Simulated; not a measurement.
A first try at a ladder of methods at one geometry of C2H5ISSi, SMILES [SiH3]C=C(S)I, using the Python package of the program (0.2.0).

Script `c2h5issi.py`:
```python
# -*- coding: utf-8 -*-
"""C2H5ISSi at several levels of theory."""

from pathlib import Path

import dft as az
import numpy as np

BASIS_SET = "def2-SVP"

geometry = (
    az.Crystal.molecule()
    .atom("Si", (-1.6269, -0.4937, 0.3439))
    .atom("C", (0.1424, -0.3996, 0.4024))
    .atom("C", (0.9894, 0.3462, -0.3032))
    .atom("S", (2.8002, 0.1671, 0.014))
    .atom("I", (0.5763, 1.7325, -1.7528))
    .atom("H", (-2.2466, 0.8918, 0.6765))
    .atom("H", (-2.104, -0.8463, -1.0179))
    .atom("Xx", (-2.1358, -1.4291, 1.3035))
    .atom("H", (0.5241, -1.0826, 1.1839))
    .atom("H", (3.1641, 1.0627, -0.8475))
)

job = geometry.calculation().basis(gaussian=BASIS_SET)

print("functional    E (Ha)        dipole (D)   HOMO (eV)  LUMO (eV)")
for name in ["blyp", "lda", "lc_wpbe", "hse06", "b3lyp"]:
    rep = job.functional(name).forces().orbitals().run(threads=1, pin="off", runs_dir="runs").report
    lines = Path(rep["orbitals_path"]).read_text().splitlines()
    field_of = lambda key: [line.split("=")[1].strip() for line in lines if line.startswith(key)]
    orbitals = [(27.211386 * float(e), s, float(n)) for e, s, n in zip(field_of("Ene="), field_of("Spin="), field_of("Occup="))]
    homo = max(e for e, _, n in orbitals if n > 0.5)
    lumo = min(e for e, _, n in orbitals if n < 0.5)
    dipole = 4.803205 * np.linalg.norm(rep["charge_distribution"]["dipole_moment_e_ang"])
    print(f"{name:10s} {rep['free_energy_ev'] / 27.211386246:14.6f} {dipole:9.3f} {homo:11.3f} {lumo:10.3f}")
```

```console
$ python c2h5issi.py
Traceback (most recent call last):
  File "c2h5issi.py", line 20, in <module>
    .atom("Xx", (-2.1358, -1.4291, 1.3035))
     ~~~~^^^^^^^^^^^^^^^^^^^^^^^^^^^^^^^^^^
  ...
dft.errors.InputError: .atom('Xx', …): `Xx` is not an element symbol (H … Og, case-exact)
```
(Library frames cut from the traceback.)

Why does it end like this?

The fault: the element symbol isn't valid. Mended:

```diff
--- before
+++ after
@@ -19,3 +19,3 @@
     .atom("H", (-2.104, -0.8463, -1.0179))
-    .atom("Xx", (-2.1358, -1.4291, 1.3035))
+    .atom("H", (-2.1358, -1.4291, 1.3035))
     .atom("H", (0.5241, -1.0826, 1.1839))
```

After the fix:

`python c2h5issi.py` gives:
```text
functional    E (Ha)        dipole (D)   HOMO (eV)  LUMO (eV)
blyp         -1064.166154     0.993      -5.504     -1.928
lda          -1060.581872     0.914      -5.833     -2.279
lc_wpbe      -1064.044832     0.654      -9.490      1.061
hse06        -1063.912300     0.818      -6.493     -1.626
b3lyp        -1064.408507     0.881      -6.593     -1.392
```

What to keep in mind:
- Total energies depend on the basis set; only differences at equal settings carry meaning.
- The geometry is a force-field or estimated start, not a minimum of this method, and the basis set is short of its limit. A lower total doesn't mark the better method: functionals have no common bound, and MP2 and coupled cluster aren't variational.
- def2 sets replace the cores of elements past krypton by effective core potentials.
- b3lyp holds the VWN-RPA fit, as in Gaussian; the form of ORCA and Turbomole is b3lyp5.
- Levels such as HOMO and LUMO are orbital energies: with these approximate functionals they aren't the ionisation energy and electron affinity, and their gap isn't the fundamental gap.
- hse06 follows the composition of plane-wave codes, whose totals differ by tens of mHa, up to about 0.1 Ha, from the form usual in Gaussian-basis programs (wpbeh).
- Run time: 28 s on 1 thread of Arm Neoverse V2, with other jobs on the host, peak memory 0.37 GiB.
